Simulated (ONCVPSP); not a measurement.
**Lutetium: generating and testing an ONCV potential**

Task: generate the file, and judge it by its errors in other configurations, its logarithmic derivatives, its ghosts and its cutoff.

The numbers are computed with ONCVPSP 4.0.1.1 (patched build) (PBE, scalar-relativistic, spin-unpolarised reference atom).

## (1) The atom and the settings

Typed settings, in words:

| Item | Value |
| --- | --- |
| element | lutetium (Lu, Z = 71) |
| type | optimised norm-conserving Vanderbilt (ONCV) |
| frozen core | [Kr] 4d10 |
| valence charge | 25 |
| reference configuration | 4f14 5s2 5p6 5d1 6s2 |
| partial waves | 5s+6s: rc 2.00 bohr, ncon 4, nbas 8, qcut 4.8 1/bohr, 3 projectors, debl 3.5 Ha; 5p: rc 1.80 bohr, ncon 4, nbas 8, qcut 9.6 1/bohr, 2 projectors, debl 3.2 Ha; 5d: rc 3.00 bohr, ncon 4, nbas 9, qcut 4.8 1/bohr, 2 projectors, debl 3.9 Ha; 4f: rc 1.10 bohr, ncon 4, nbas 9, qcut 15.1 1/bohr, local |
| local potential | the f channel |
| core correction | Teter function fitted to the true core (icmod 2), fcfact 0.65 |

The nodes and maxima of the atom's own shells, from an earlier all-electron run, set the scale for the radii.

All-electron outer shells of the reference configuration (PBE, scalar-relativistic, ld1.x):

```
shell  level (eV)  outermost node (bohr)  outermost maximum (bohr)
   4d     -191.92                   0.23                      0.48
   5s      -61.06                   0.57                      1.04
   5p      -31.66                   0.61                      1.19
   4f       -9.62                      –                      0.47
   6s       -4.66                   1.41                      3.08
   5d       -1.75                   0.68                      1.84
   6p       -1.34                   1.73                      4.26
```

## (2) The generation run

Contents of Lu.dat:

```
# ATOM AND REFERENCE CONFIGURATION
# atsym  z   nc   nv     iexc    psfile
  Lu 71.00    9    5        4      upf
#
#   n    l    f
    1    0    2.00
    2    0    2.00
    2    1    6.00
    3    0    2.00
    3    1    6.00
    3    2   10.00
    4    0    2.00
    4    1    6.00
    4    2   10.00
    4    3   14.00
    5    0    2.00
    5    1    6.00
    5    2    1.00
    6    0    2.00
#
# PSEUDOPOTENTIAL AND OPTIMIZATION
# lmax
    3
#
#   l,   rc,      ep,       ncon, nbas, qcut
    0    2.00    0.00    4    8    4.80
    1    1.80    0.00    4    8    9.60
    2    3.00    0.00    4    9    4.80
    3    1.10    0.00    4    9   15.10
#
# LOCAL POTENTIAL
# lloc, lpopt,  rc(5),   dvloc0
    3    5    1.10    0.00
#
# VANDERBILT-KLEINMAN-BYLANDER PROJECTORs
# l, nproj, debl
    0    3    3.50
    1    2    3.20
    2    2    3.90
    3    0    2.50
#
# MODEL CORE CHARGE
# icmod, fcfact, rcfact
    2    0.65    0.60
#
# LOG DERIVATIVE ANALYSIS
# epsh1, epsh2, depsh
   -4.00    5.00    0.02
#
# OUTPUT GRID
# rlmax, drl
    6.00    0.01
#
# TEST CONFIGURATIONS
# ncnf
    4
# nvcnf
#   n    l    f
    5
    4    3   14.00
    5    0    2.00
    5    1    6.00
    5    2    1.00
    6    0    1.00
#
    5
    4    3   14.00
    5    0    2.00
    5    1    6.00
    5    2    1.00
    6    0    0.00
#
    5
    4    3   14.00
    5    0    2.00
    5    1    6.00
    5    2    0.00
    6    0    0.00
#
    5
    4    3   13.00
    5    0    2.00
    5    1    6.00
    5    2    0.00
    6    0    0.00
#
```

On the command line:

```
$ oncvpsp.x < Lu.dat > Lu.out
```

Output in Lu.out (without the consistency checks and plot data):

```text
ONCVPSP  (Optimized Norm-Conservinng Vanderbilt PSeudopotential)
scalar-relativistic version 4.0.1.1, modified

#   n    l    f        energy (Ha)
    1    0    2.00    -2.3242682E+03
    2    0    2.00    -3.9564222E+02
    2    1    6.00    -3.4802735E+02
    3    0    2.00    -8.9661796E+01
    3    1    6.00    -7.5375776E+01
    3    2   10.00    -5.8237787E+01
    4    0    2.00    -1.7849423E+01
    4    1    6.00    -1.3162819E+01
    4    2   10.00    -7.0527453E+00
    4    3   14.00    -3.5366993E-01
    5    0    2.00    -2.2438844E+00
    5    1    6.00    -1.1635432E+00
    5    2    1.00    -6.4294425E-02
    6    0    2.00    -1.7122821E-01

Reference configufation results
  iterations    40
  all-electron total energy (Ha)   -1.45633443D+04

Begin loop to  construct optimized pseudo wave functions
and semi-local pseudopoentials for all angular momenta

   Wellstate for l =  0  n =  8
     eigenvalue =   3.3288
     asymptotic potential =   3.8288
     half-point radius =  3.6053

Calculating optimized projector #   1

 for l=   0

    Fraction of norm inside rc  0.967161
    Optimizing pswf for qcut=   4.79 a_B^-1,  ecut=  11.47 Ha
    Residual kinetic energy error=  1.24D-04 Ha

    Energy error per electron        Cutoff
         Ha          eV             Ha
         0.01000     0.27211        3.82
         0.00100     0.02721        8.23
         0.00010     0.00272       12.38
         0.00001     0.00027       42.61

Calculating optimized projector #   2

 for l=   0

    Fraction of norm inside rc  0.068879
    Optimizing pswf for qcut=   4.79 a_B^-1,  ecut=  11.47 Ha
    Residual kinetic energy error=  1.65D-04 Ha

    Energy error per electron        Cutoff
         Ha          eV             Ha
         0.01000     0.27211        3.18
         0.00100     0.02721        8.30
         0.00010     0.00272       12.58
         0.00001     0.00027       49.13

Calculating optimized projector #   3

 for l=   0

    Fraction of norm inside rc  0.128722
    Optimizing pswf for qcut=   4.79 a_B^-1,  ecut=  11.47 Ha
    Residual kinetic energy error=  4.40D-03 Ha

    Energy error per electron        Cutoff
         Ha          eV             Ha
         0.01000     0.27211       10.34
         0.00100     0.02721       14.83
         0.00010     0.00272       41.03
         0.00001     0.00027       67.08

   Wellstate for l =  1  n =  7
     eigenvalue =   2.0365
     asymptotic potential =   2.5365
     half-point radius =  3.4392

Calculating optimized projector #   1

 for l=   1

    Fraction of norm inside rc  0.815010
    Optimizing pswf for qcut=   9.60 a_B^-1,  ecut=  46.10 Ha
    Residual kinetic energy error=  1.34D-08 Ha

    Energy error per electron        Cutoff
         Ha          eV             Ha
         0.01000     0.27211       16.55
         0.00100     0.02721       23.91
         0.00010     0.00272       29.48
         0.00001     0.00027       33.98

Calculating optimized projector #   2

 for l=   1

    Fraction of norm inside rc  0.103483
    Optimizing pswf for qcut=   9.60 a_B^-1,  ecut=  46.10 Ha
    Residual kinetic energy error=  1.26D-08 Ha

    Energy error per electron        Cutoff
         Ha          eV             Ha
         0.01000     0.27211       16.79
         0.00100     0.02721       25.09
         0.00010     0.00272       31.26
         0.00001     0.00027       36.27

   Wellstate for l =  2  n =  9
     eigenvalue =   3.8357
     asymptotic potential =   4.3357
     half-point radius =  5.0817

Calculating optimized projector #   1

 for l=   2

    Fraction of norm inside rc  0.614860
    Optimizing pswf for qcut=   4.80 a_B^-1,  ecut=  11.51 Ha
    Residual kinetic energy error=  1.71D-06 Ha

    Energy error per electron        Cutoff
         Ha          eV             Ha
         0.01000     0.27211        6.03
         0.00100     0.02721        7.98
         0.00010     0.00272        9.35
         0.00001     0.00027       10.85

Calculating optimized projector #   2

 for l=   2

    Fraction of norm inside rc  0.167168
    Optimizing pswf for qcut=   4.80 a_B^-1,  ecut=  11.51 Ha
    Residual kinetic energy error=  8.84D-04 Ha

    Energy error per electron        Cutoff
         Ha          eV             Ha
         0.01000     0.27211        9.03
         0.00100     0.02721       11.65
         0.00010     0.00272       31.17
         0.00001     0.00027       44.18

Calculating optimized projector #   1

 for l=   3

    Fraction of norm inside rc  0.855739
    Optimizing pswf for qcut=  15.11 a_B^-1,  ecut= 114.22 Ha
    Residual kinetic energy error=  5.84D-05 Ha

    Energy error per electron        Cutoff
         Ha          eV             Ha
         0.01000     0.27211       91.72
         0.00100     0.02721      101.91
         0.00010     0.00272      111.34
         0.00001     0.00027      281.27

Construct Vanderbilt / Kleinmman-Bylander projectors

B matrix Hermiticity error, ll=   0
   1   2    2.0880E-04
   1   3    7.2657E-04
   2   3   -1.7021E-04

  Orthonormal projector coefficients  3.6836E+01  5.6050E+00  1.7553E+00

B matrix Hermiticity error, ll=   1
   1   2   -4.0849E-04

  Orthonormal projector coefficients  2.6960E+01  1.8493E+00

B matrix Hermiticity error, ll=   2
   1   2   -1.4158E-04

  Orthonormal projector coefficients  1.6073E+01 -8.7221E-01

Model core correction analysis
  based on d2Exc/dn_idn_j

d2excae - all-electron derivatives

   -2.129007D-02   -1.184412D-02   -8.621215D-03   -2.301615D-03
   -9.829839D-04
   -1.184394D-02   -2.695357D-02   -2.347903D-02   -6.915277D-03
   -1.478059D-03
   -8.621066D-03   -2.347898D-02   -2.416777D-02   -1.055318D-02
   -2.774342D-03
   -2.301555D-03   -6.915169D-03   -1.055314D-02   -1.740342D-02
   -1.771446D-02
   -9.828849D-04   -1.477769D-03   -2.773641D-03   -1.771057D-02
   -2.622847D-02

d2excps - pseudofunction derivatives with no core correction

   -3.819840D-02   -2.066452D-02   -1.095883D-02   -2.193047D-03
   -1.592807D-03
   -2.066472D-02   -2.345994D-02   -2.126859D-02   -6.211401D-03
   -1.398433D-03
   -1.095870D-02   -2.126835D-02   -2.500279D-02   -1.067630D-02
   -2.641954D-03
   -2.192982D-03   -6.211239D-03   -1.067626D-02   -1.805889D-02
   -1.779376D-02
   -1.592726D-03   -1.397962D-03   -2.641259D-03   -1.778991D-02
   -2.620828D-02

rms 2nd derivative error    4.369810E-03

amplitude prefactor, scale prefactor
    6.4724    1.3157

d2excps - pseudofunction derivatives with core correction

   -2.440121D-02   -1.509517D-02   -9.779313D-03   -2.144810D-03
   -1.144001D-03
   -1.509512D-02   -2.042433D-02   -2.039112D-02   -6.164669D-03
   -1.164936D-03
   -9.779175D-03   -2.039089D-02   -2.455624D-02   -1.065097D-02
   -2.582783D-03
   -2.144745D-03   -6.164500D-03   -1.065091D-02   -1.805761D-02
   -1.779021D-02
   -1.143905D-03   -1.164638D-03   -2.582086D-03   -1.778636D-02
   -2.618964D-02

rms 2nd derivative error    1.972936E-03

Pseudoatom total energy -266.109114

Diagnostic tests using Vanderbilt-Kleinman-Bylander pseudopotentials
  1 or more projectors used as specified by nproj input data

   l    rcore       rmatch      e in        delta e   norm test  slope test

   0   2.0112737   2.0723403  -2.2438844   0.0000020   1.0001762   1.0001647
   0   2.0112737   2.0723403  -0.1712282   0.0000017   1.0000279   1.0000224
   0   2.0112737   2.0723403   3.3287718   0.0000133   1.0003348   1.0003348

   1   1.8059575   1.8607902  -1.1635432   0.0000006   1.0001325   1.0001462
   1   1.8059575   1.8607902   2.0364569   0.0000640   1.0002629   1.0002629

   2   3.0028655   3.0940390  -0.0642944  -0.0000000   0.9999956   0.9999957
   2   3.0028655   3.0940390   3.8357056   0.0000567   1.0000607   1.0000607

   3   1.1057911   1.1393653  -0.3536699   0.0000038   1.0000038   0.9999955

 Testing for bound ghosts
   n   l    E NL Schr. Eq   E Basis Diag.   E Cutoff

       0                      -11.193124     86.83  WARNING - GHOST(-)
   1   0       -2.243882       -2.240720     86.83
   2   0       -0.171227       -0.139247     86.83

       1                       -4.956440     92.99  WARNING - GHOST(-)
   2   1       -1.163543       -1.162102     92.99

   3   2       -0.064294       -0.062083     49.11

 Testing for highly-localized positive-energy ghosts
       l    <radius>/rc     E Basis Diag.   E Cutoff

       2        0.168204        2.401195     49.11  WARNING - GHOST(+)

Test configuration 0

   n   l     f        eae           eps        diff
   1   0  2.0000-2324.26820613
   2   0  2.0000 -395.64221708
   2   1  6.0000 -348.02734846
   3   0  2.0000  -89.66179606
   3   1  6.0000  -75.37577554
   3   2 10.0000  -58.23778677
   4   0  2.0000  -17.84942303
   4   1  6.0000  -13.16281919
   4   2 10.0000   -7.05274527
   4   3 14.0000   -0.35366993   -0.35366615    3.78D-06
   5   0  2.0000   -2.24388440   -2.24388236    2.04D-06
   5   1  6.0000   -1.16354316   -1.16354253    6.32D-07
   5   2  1.0000   -0.06429442   -0.06429444   -1.65D-08
   6   0  2.0000   -0.17122821   -0.17122652    1.69D-06

    Total energies and differences
      AE_ref= -1.45633443D+04  AE_tst= -1.45633443D+04  dif=  0.00D+00
      PS_ref= -2.66109114D+02  PS_tst= -2.66109114D+02  dif= -3.41D-13
      PSP excitation error=  3.41D-13

Test configuration 1

   n   l     f        eae           eps        diff
   1   0  2.0000-2324.51635311
   2   0  2.0000 -395.88900639
   2   1  6.0000 -348.27421229
   3   0  2.0000  -89.90819034
   3   1  6.0000  -75.62217856
   3   2 10.0000  -58.48417305
   4   0  2.0000  -18.09594391
   4   1  6.0000  -13.40936529
   4   2 10.0000   -7.29926503
   4   3 14.0000   -0.60010037   -0.60218604   -2.09D-03
   5   0  2.0000   -2.49061525   -2.49164033   -1.03D-03
   5   1  6.0000   -1.41031480   -1.41052189   -2.07D-04
   5   2  1.0000   -0.28920603   -0.28924822   -4.22D-05
   6   0  1.0000   -0.37522948   -0.37531060   -8.11D-05

    Total energies and differences
      AE_ref= -1.45633443D+04  AE_tst= -1.45630736D+04  dif=  2.71D-01
      PS_ref= -2.66109114D+02  PS_tst= -2.65838309D+02  dif=  2.71D-01
      PSP excitation error= -9.55D-05

Test configuration 2

   n   l     f        eae           eps        diff
   1   0  2.0000-2324.81237825
   2   0  2.0000 -396.18303970
   2   1  6.0000 -348.56837581
   3   0  2.0000  -90.20111884
   3   1  6.0000  -75.91512588
   3   2 10.0000  -58.77716856
   4   0  2.0000  -18.38923957
   4   1  6.0000  -13.70277486
   4   2 10.0000   -7.59274822
   4   3 14.0000   -0.89339711   -0.89848114   -5.08D-03
   5   0  2.0000   -2.78461510   -2.78686139   -2.25D-03
   5   1  6.0000   -1.70270275   -1.70323056   -5.28D-04
   5   2  1.0000   -0.55354634   -0.55355802   -1.17D-05

    Total energies and differences
      AE_ref= -1.45633443D+04  AE_tst= -1.45625856D+04  dif=  7.59D-01
      PS_ref= -2.66109114D+02  PS_tst= -2.65349945D+02  dif=  7.59D-01
      PSP excitation error= -4.66D-04

Test configuration 3

psatom: WARNING lschvkbb convergence error n,l,iter=   3   2   3
ea(ii),et,emin,emax -6.429444E-02 -7.072389E-02 -7.072389E-02 -7.072389E-02
run_config: WARNING for fully non-local PS atom, stg. 1
 WARNING no output for configuration 4

Test configuration 4

psatom: WARNING lschvkbb convergence error n,l,iter=   3   2   3
ea(ii),et,emin,emax -6.429444E-02 -7.072389E-02 -7.072389E-02 -7.072389E-02
run_config: WARNING for fully non-local PS atom, stg. 1
 WARNING no output for configuration 5
```

Run time: 7.3 s. Hardware: 1 thread of Neoverse-N1, shared host.

Partial waves on a coarse radial grid (AE all-electron, PS pseudo):

| r (bohr) | 5p AE | 5p PS |
| --- | --- | --- |
| 0.150 | 0.3252 | 0.0206 |
| 0.300 | -0.2843 | 0.0901 |
| 0.450 | -0.4501 | 0.2199 |
| 0.600 | -0.0321 | 0.4037 |
| 0.750 | 0.4409 | 0.6102 |
| 0.900 | 0.7672 | 0.7940 |
| 1.050 | 0.9322 | 0.9159 |
| 1.200 | 0.9754 | 0.9597 |
| 1.350 | 0.9410 | 0.9341 |
| 1.500 | 0.8633 | 0.8616 |
| 1.650 | 0.7661 | 0.7659 |
| 1.800 | 0.6644 | 0.6643 |
| 1.950 | 0.5666 | 0.5666 |
| 2.100 | 0.4775 | 0.4774 |
| 2.250 | 0.3986 | 0.3986 |
| 2.400 | 0.3305 | 0.3305 |
| 2.550 | 0.2726 | 0.2726 |
| 2.700 | 0.2240 | 0.2239 |
| 2.850 | 0.1834 | 0.1834 |
| 3.000 | 0.1498 | 0.1497 |
| 3.150 | 0.1220 | 0.1220 |
| 3.300 | 0.0992 | 0.0992 |
| 3.450 | 0.0805 | 0.0805 |
| 3.600 | 0.0653 | 0.0653 |
| 3.750 | 0.0528 | 0.0528 |
| 3.900 | 0.0427 | 0.0427 |

Densities times 4π (e/bohr³); a dash where the program caps the true core:

| r (bohr) | pseudo valence | true core | model core |
| --- | --- | --- | --- |
| 0.150 | 5.778 | – | 442.1 |
| 0.450 | 84.76 | 229.9 | 183.7 |
| 0.750 | 40.93 | 26.32 | 26.31 |
| 1.050 | 11.84 | 1.782 | 0.5703 |
| 1.350 | 5.254 | 0.1215 | 0.01025 |
| 1.650 | 2.173 | 0.008819 | 1.241e-05 |
| 1.950 | 0.9017 | 0.000677 | 0.0001007 |
| 2.250 | 0.4213 | 5.426e-05 | 4.523e-05 |
| 2.550 | 0.2338 | 4.497e-06 | 0 |
| 2.850 | 0.1505 | 3.735e-07 | 0 |
| 3.150 | 0.1053 | 0 | 0 |
| 3.450 | 0.0761 | 0 | 0 |
| 3.750 | 0.05528 | 0 | 0 |

## (3) The configuration tests of the same run

2 tests gave no usable energy difference (4f14 5s2 5p6 5d0 6s0; 4f13 5s2 5p6 5d0 6s0).

The tests as a table, with energies relative to 4f14 5s2 5p6 5d1 6s2.

```csv
valence configuration,charge,ΔE all-electron (eV),error AE − PS (meV)
4f14 5s2 5p6 5d1 6s1,+1,7.366,-2.6
4f14 5s2 5p6 5d1 6s0,+2,20.645,-13
```

## (4) Logarithmic derivatives

Taken from the files of the generation run. The phase is arctan(r·R′/R) of the radial function R, unwrapped, with energies in Ha. A pole is an energy at which the radial function vanishes at the test radius. The pseudo phase is shifted by a multiple of π to meet the all-electron one at the reference energy. Levels narrower than the energy grid can be missing from the poles. The last column is the largest difference on the grid between −0.5 and +0.5 Ha.

| channel | radius (bohr) | reference (Ha) | poles AE | poles PS | window around the reference with phases within 0.05 rad (Ha) | largest difference near zero (rad) |
| --- | --- | --- | --- | --- | --- | --- |
| s | 2.04 | -0.17 | -2.03, 4.11 | -2.03, 4.11 | the whole range | 0.000 |
| p | 1.83 | -1.16 | -0.33 | -0.33 | the whole range | 0.000 |
| d | 3.04 | -0.06 | 0.21, 2.53 | 0.21, 2.32, 2.58 | below 0.7 | 0.005 |
| f | 1.12 | -0.35 | 0.51 | 0.66 | -0.8 to 0.9 | 0.023 |

Phases (rad) along the scan:

```
E (Ha)    f AE    f PS    p AE    p PS
 -3.98   1.130   1.180   1.258   1.259
 -3.50   1.083   1.141   1.208   1.208
 -3.02   1.017   1.088   1.125   1.125
 -2.54   0.918   1.006   0.961   0.961
 -2.06   0.749   0.863   0.503   0.503
 -1.58   0.418   0.568  -0.663  -0.663
 -1.10  -0.239  -0.120  -1.283  -1.283
 -0.62  -0.947  -0.936  -1.496  -1.496
 -0.14  -1.325  -1.321  -1.609  -1.609
  0.34  -1.522  -1.499  -1.694  -1.694
  0.82  -1.646  -1.600  -1.776  -1.776
  1.30  -1.740  -1.667  -1.879  -1.879
  1.78  -1.823  -1.719  -2.041  -2.041
  2.26  -1.905  -1.763  -2.375  -2.374
  2.74  -1.997  -1.802  -3.133  -3.133
  3.22  -2.107  -1.840  -3.913  -3.913
  3.70  -2.253  -1.879  -4.257  -4.257
  4.18  -2.453  -1.920  -4.415  -4.415
  4.66  -2.734  -1.965  -4.504  -4.505
```

## (5) Convergence and ghost test

Read off the output, the cutoffs (Ha) at which the residual kinetic energy of the hardest occupied pseudo-wave falls to 1 and 0.1 mHa per electron: 102 Ha and 111 Ha.

The program's own ghost test: GHOST(-) flagged for s at -304.6 eV, p at -134.9 eV; GHOST(+) flagged for d at 65.3 eV.

Cutoff (Ha) at which the first wave of each channel reaches a given error (Ha per electron):

```csv
error,s,p,d,f
1.0e-02,3.8,16.5,6.0,91.7
3.2e-03,4.8,20.6,7.0,97.1
1.0e-03,8.2,23.9,8.0,101.9
3.2e-04,10.0,26.8,8.7,106.6
1.0e-04,12.4,29.5,9.3,111.3
3.2e-05,36.1,31.9,10.1,156.2
1.0e-05,42.6,34.0,10.8,281.3
```

## (6) What came out

```
                                                quantity                                                 value
  cutoffs for 1 and 0.1 mHa per electron, occupied waves                                     102 Ha and 111 Ha
                                            bound ghosts                      s at -304.58 eV, p at -134.87 eV
                                          GHOST(+) flags                                            d at 65 eV
                            largest test error (AE − PS)  -13 meV, for 4f14 5s2 5p6 5d1 6s0 (2 tests unsolved)
largest phase difference near zero energy, channels read                                             0.023 rad
 rms error of d²Exc/dn², without and with the model core                                     4.37 and 1.97 mHa
```

What this shows: A bound ghost (s, p) makes it unfit for use: electrons can fall into a state that the atom doesn't have. By total energies transferability is good where solved: the largest error is 13 meV on 20.6 eV, for 4f14 5s2 5p6 5d1 6s0. Atomic tests can pass in spite of a ghost, since they solve only for the levels asked. Of the tests 2 gave no usable energy difference, which is a warning in itself. By its cutoff, 102 Ha for the looser tolerance, it is very hard. At the looser tolerance the 4f wave is the slowest; 5p needs 24 Ha. Near zero energy the phases of the channels with partial waves agree within 0.023 rad. The program also flags highly localised states, GHOST(+) (d).
